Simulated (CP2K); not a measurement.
**AlBH2SF2 (SMILES B[S][Al]([F])[F]): AM1**

Aim: the energy change on altering one bond length of AlBH2SF2 at AM1, from 2 runs. 

The results are computed with CP2K 2026.2.

3 further runs of the same task are left out: 3 set aside as unsound or not needed.

### 1 The system as given

The species is AlBH2SF2 (7 atoms), meant as a singlet with charge 0. As SMILES, `B[S][Al]([F])[F]`. The shape comes from GFN2-xTB, which is rough for such elements, and wasn't checked as a minimum.

Bond lengths: B1–S2 1.766 Å, S2–Al3 2.197 Å, Al3–F4 1.646 Å, Al3–F5 1.643 Å, B1–H6 1.166 Å, B1–H7 1.169 Å. Angles: B1–S2–Al3 102.2°, S2–Al3–F4 122.4°, S2–Al3–F5 119.0°, F4–Al3–F5 118.6°, S2–B1–H6 116.3°, S2–B1–H7 121.8°, H6–B1–H7 121.9°.

### 2 Energy and forces at AM1

The input, molecule.inp:

```
&GLOBAL
  PROJECT molecule
  RUN_TYPE ENERGY_FORCE
  PRINT_LEVEL MEDIUM
&END GLOBAL
&FORCE_EVAL
  METHOD QUICKSTEP
  &DFT
    CHARGE 0
    MULTIPLICITY 1
    &QS
      METHOD AM1
      EPS_DEFAULT 1.0E-10
      &SE
        &COULOMB
          CUTOFF [angstrom] 50
          RC_RANGE [angstrom] 0
        &END COULOMB
        &EXCHANGE
          CUTOFF [angstrom] 50
          RC_RANGE [angstrom] 0
        &END EXCHANGE
      &END SE
    &END QS
    # no periodic images
    &POISSON
      PERIODIC NONE
      POISSON_SOLVER ANALYTIC
    &END POISSON
    &SCF
      SCF_GUESS ATOMIC
      EPS_SCF 1.0E-06
      MAX_SCF 100
      ADDED_MOS 8
      &DIAGONALIZATION
        ALGORITHM STANDARD
      &END DIAGONALIZATION
      &MIXING
        METHOD DIRECT_P_MIXING
        ALPHA 0.4
      &END MIXING
    &END SCF
    &PRINT
      &MOMENTS
        PERIODIC F
        REFERENCE COM
        MAX_MOMENT 1
      &END MOMENTS
      &MO ON
        ENERGIES T
        OCCUPATION_NUMBERS T
        NDIGITS 6
        &EACH
          QS_SCF 0
        &END EACH
        ADD_LAST NUMERIC
      &END MO
      &HIRSHFELD OFF
      &END HIRSHFELD
    &END PRINT
  &END DFT
  # structure
  &SUBSYS
    &CELL
      ABC [angstrom] 14.2 13.1 13.5
      PERIODIC NONE
    &END CELL
    &COORD
      B     -1.188980     0.832330    -0.651420
      S     -0.465630     0.784850     0.958570
      Al     1.108130    -0.729340     0.716190
      F      1.359070    -1.519740    -0.705510
      F      2.062170    -1.098660     2.001780
      H     -2.090340     1.558200    -0.792340
      H     -0.784410     0.172370    -1.527270
    &END COORD
    &TOPOLOGY
      &CENTER_COORDINATES
      &END CENTER_COORDINATES
    &END TOPOLOGY
  &END SUBSYS
  # extra output
  &PRINT
    &FORCES ON
    &END FORCES
  &END PRINT
&END FORCE_EVAL
```

The run is started by

```
$ OMP_NUM_THREADS=1 cp2k.psmp -i molecule.inp > molecule.out 2>&1
```

Log:

```text
CP2K| version string:                                       CP2K version 2026.2
[...]
 GLOBAL| Method name                                                        CP2K
[...]
 GLOBAL| Run type                                                   ENERGY_FORCE
[...]
                             - Atoms:                                          7
[...]
                             - Spherical basis functions:                     22
[...]
 Number of electrons:                                                         28
[...]
     1 P_Mix/Diag. 0.40E+00    0.0     0.62558391       -43.9125010439 -4.39E+01
[...]
    17 DIIS/Diag.  0.65E-07    0.0     0.00000015       -48.3518029995 -7.16E-12
  *** SCF run converged in    17 steps ***
  Core-core repulsion energy [eV]:                           1528.39279948750141
  Core Hamiltonian energy [eV]:                             -2195.08181626811029
  Two-electron integral energy [eV]:                        -1298.06090959039307
  Electronic energy [eV]:                                   -2844.11227106330671
  Total energy [eV]:                                        -1315.71947157580530
  Atomic reference energy [eV]:                              1307.61219863381120
  Heat of formation [kcal/mol]:                              -186.95817027777287
[...]
 SE_DIPOLE| Moment [Debye]          0.34989409       0.07744809       1.13205166
 SE_DIPOLE| Derivative [a.u.]       0.00000000       0.00000000       0.00000000
 ENERGY| Total FORCE_EVAL ( QS ) energy [hartree]            -48.351802999493515
 FORCES| Atomic forces [hartree/bohr]
 FORCES|   Atom     x               y               z               |f|
 FORCES|      1  1.20177464E-02 -3.29933571E-03  1.97852441E-02   2.33830650E-02
 FORCES|      2 -3.38675428E-02  2.77081567E-02 -7.29148860E-03   4.43612241E-02
 FORCES|      3  6.55384609E-02 -6.28077652E-02 -7.44627504E-03   9.10799222E-02
 FORCES|      4 -5.68857954E-03  2.63841238E-02  5.33180426E-02   5.97603179E-02
 FORCES|      5 -3.13555184E-02  9.54503892E-03 -4.91286611E-02   5.90584596E-02
 FORCES|      6 -1.23289425E-02  1.11345262E-02  7.94519648E-04   1.66316493E-02
 FORCES|      7  5.68437598E-03 -8.66474477E-03 -1.00313816E-02   1.44228481E-02
 FORCES| Sum    -3.33066907E-16  2.28983499E-16 -9.85322934E-16
 FORCES| Total atomic force                                       1.06500155E-15
[...]
```

Wall time 0.22 s (1 thread of Arm Neoverse V2, shared host).

### 3 The distorted shape, same level

The input, job.inp:

```
&GLOBAL
 PROJECT job
 RUN_TYPE ENERGY_FORCE
 PRINT_LEVEL MEDIUM
&END GLOBAL

&FORCE_EVAL
 METHOD QS
 &DFT
  &QS
   METHOD AM1
   EPS_DEFAULT 1.0E-10
   &SE
    &COULOMB
     CUTOFF [angstrom] 50
     RC_RANGE [angstrom] 0
    &END COULOMB
    &EXCHANGE
     CUTOFF [angstrom] 50
     RC_RANGE [angstrom] 0
    &END EXCHANGE
   &END SE
  &END QS
  &POISSON
   PERIODIC NONE
   POISSON_SOLVER ANALYTIC
  &END POISSON
  &SCF
   SCF_GUESS ATOMIC
   EPS_SCF 1.0E-06
   MAX_SCF 100
   ADDED_MOS 8
   &DIAGONALIZATION
    ALGORITHM STANDARD
   &END DIAGONALIZATION
   &MIXING
    METHOD DIRECT_P_MIXING
    ALPHA 0.4
   &END MIXING
  &END SCF
  &PRINT
   &MOMENTS
    PERIODIC F
    REFERENCE COM
    MAX_MOMENT 1
   &END MOMENTS
   &MO ON
    ENERGIES T
    OCCUPATION_NUMBERS T
    NDIGITS 6
    &EACH
     QS_SCF 0
    &END EACH
    ADD_LAST NUMERIC
   &END MO
   &HIRSHFELD OFF
   &END HIRSHFELD
  &END PRINT
 &END DFT
 &SUBSYS
  &CELL
   ABC 14.2 13.1 13.7
   PERIODIC NONE
  &END CELL
  &COORD
   B     -1.261304     0.837077    -0.812395
   S     -0.465630     0.784850     0.958570
   Al     1.108130    -0.729340     0.716190
   F      1.359070    -1.519740    -0.705510
   F      2.062170    -1.098660     2.001780
   H     -2.162664     1.562947    -0.953315
   H     -0.856734     0.177117    -1.688245
  &END COORD
  &TOPOLOGY
   &CENTER_COORDINATES
   &END CENTER_COORDINATES
  &END TOPOLOGY
 &END SUBSYS
 &PRINT
  &FORCES ON
  &END FORCES
 &END PRINT
&END FORCE_EVAL
```

The run is started by

```
$ OMP_NUM_THREADS=1 cp2k.psmp -i job.inp > job.out 2>&1
```

Log:

```text
CP2K| version string:                                       CP2K version 2026.2
[...]
 GLOBAL| Method name                                                        CP2K
[...]
 GLOBAL| Run type                                                   ENERGY_FORCE
[...]
                             - Atoms:                                          7
[...]
                             - Spherical basis functions:                     22
[...]
 Number of electrons:                                                         28
[...]
     1 P_Mix/Diag. 0.40E+00    0.0     0.62992263       -43.9506430634 -4.40E+01
[...]
    17 DIIS/Diag.  0.67E-07    0.0     0.00000028       -48.3369609666 -7.25E-12
  *** SCF run converged in    17 steps ***
  Core-core repulsion energy [eV]:                           1509.10635726325063
  Core Hamiltonian energy [eV]:                             -2197.73759062355839
  Two-electron integral energy [eV]:                        -1253.36873192323765
  Electronic energy [eV]:                                   -2824.42195658517721
  Total energy [eV]:                                        -1315.31559932192658
  Atomic reference energy [eV]:                              1307.61219863381120
  Heat of formation [kcal/mol]:                              -177.64465411131846
[...]
 SE_DIPOLE| Moment [Debye]          0.79353714       0.02880693       2.07266767
 SE_DIPOLE| Derivative [a.u.]       0.00000000       0.00000000       0.00000000
 ENERGY| Total FORCE_EVAL ( QS ) energy [hartree]            -48.336960966614726
 FORCES| Atomic forces [hartree/bohr]
 FORCES|   Atom     x               y               z               |f|
 FORCES|      1  3.00177273E-02 -3.34017239E-03  6.30889900E-02   6.99459889E-02
 FORCES|      2 -5.40938268E-02  2.61913646E-02 -6.02669803E-02   8.51130929E-02
 FORCES|      3  6.21597446E-02 -5.93936349E-02 -6.17715172E-03   8.61950979E-02
 FORCES|      4 -5.68890205E-03  2.59511701E-02  5.21699386E-02   5.85451051E-02
 FORCES|      5 -3.11496755E-02  9.43170190E-03 -4.89947053E-02   5.88195583E-02
 FORCES|      6 -1.05864094E-02  1.11907195E-02  5.43366493E-03   1.63349007E-02
 FORCES|      7  9.34134196E-03 -1.00311488E-02 -5.25375618E-03   1.46794608E-02
 FORCES| Sum    -4.71844785E-16 -4.71844785E-16  4.16333634E-17
 FORCES| Total atomic force                                       6.68586823E-16
[...]
```

Wall time 0.22 s (1 thread of Arm Neoverse V2, shared host).

### 4 Outcome

At AM1:

| quantity | value |
| --- | --- |
| first shape: total energy | -48.35180 Eh |
| first shape: dipole moment | 1.19 D |
| first shape: HOMO energy | -10.82 eV |
| first shape: LUMO energy | -1.44 eV |
| first shape: HOMO–LUMO gap | 9.38 eV |
| first shape: heat of formation at this unrelaxed shape | -187.0 kcal/mol |
| first shape: largest force on an atom | 4.684 eV/Å |
| distorted shape: total energy | -48.33696 Eh |
| distorted shape: dipole moment | 2.22 D |
| distorted shape: HOMO energy | -10.38 eV |
| distorted shape: LUMO energy | -1.25 eV |
| distorted shape: HOMO–LUMO gap | 9.13 eV |
| distorted shape: heat of formation at this unrelaxed shape | -177.6 kcal/mol |
| distorted shape: largest force on an atom | 4.432 eV/Å |
| energy change with the B1–S2 bond stretched from 1.766 to 1.942 Å | 0.404 eV |

What this shows: With the B1–S2 bond stretched from 1.766 to 1.942 Å the energy rises by 0.40 eV (39.0 kJ/mol). The first shape isn't relaxed at this level, so the change isn't measured from a minimum. The largest force (first shape) is 4.68 eV/Å: the shape isn't a stationary point for this species at this level.
